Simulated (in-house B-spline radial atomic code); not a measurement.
# Mc³⁺: ionisation energy by several methods

The task here is to estimate one member of a computed series from the others.

Method: scalar-relativistic (X2C), several functionals, spin-polarised; spherical all-electron atom at the radial basis limit. Code: in-house B-spline radial atomic code version 1.

### The atom as given

* element: moscovium (Z = 115)
* charge: +3
* electrons: 112
* configuration: [Rn] 5f14 6d10 7s2
* nucleus: Fermi, rms radius 6.104 fm

Outer shells as boxes (Hund's rule):

[Rn] 5f14 6d10 7s2
```
[Rn] core
5f [↑↓][↑↓][↑↓][↑↓][↑↓][↑↓][↑↓]
6d [↑↓][↑↓][↑↓][↑↓][↑↓]
7s [↑↓]
```

Where spins are not typed, each open shell is filled with up spins first.

The configuration is taken from the isoelectronic series, and need not be the lowest at this charge.

The first run:

Input settings:

```ini
Z = 115
electrons = 112.0
configuration = [Rn] 5f14 6d10 7s2
hamiltonian = x2c
method = pbe,pbe
spin_polarised = True
nucleus = fermi
rms_radius = 6.103572572549927
mass_number = 290
atomic_mass = 290.196235
speed_of_light = 137.035999084
```

Steps of the session up to this table: PBE; RPBE; PW91; B97-1; ωB97X; r2SCAN0; OLYP.

One of the session's tables, all rows but one given; the rest of the session is left out.

```
 method  ΔSCF (eV)
    PBE     48.203
   RPBE     48.072
   PW91     48.307
   OLYP     48.080
  B97-1     48.066
r2SCAN0          ?
  ωB97X     47.756
```

Estimate the missing values for r2SCAN0.

The run gave: ΔSCF (eV): 48.098. In the column «ΔSCF (eV)» it lies between OLYP (48.080) and PBE (48.203).

Caveats from the session: Meta-GGA runs start from a PBE run whose iterations are not counted. Relativistic terms that a run leaves out are large in so heavy an atom.

Run times: 7 timed runs behind this took 0.79 to 10 s of wall time each (median 0.85 s), on one thread (processor not recorded).
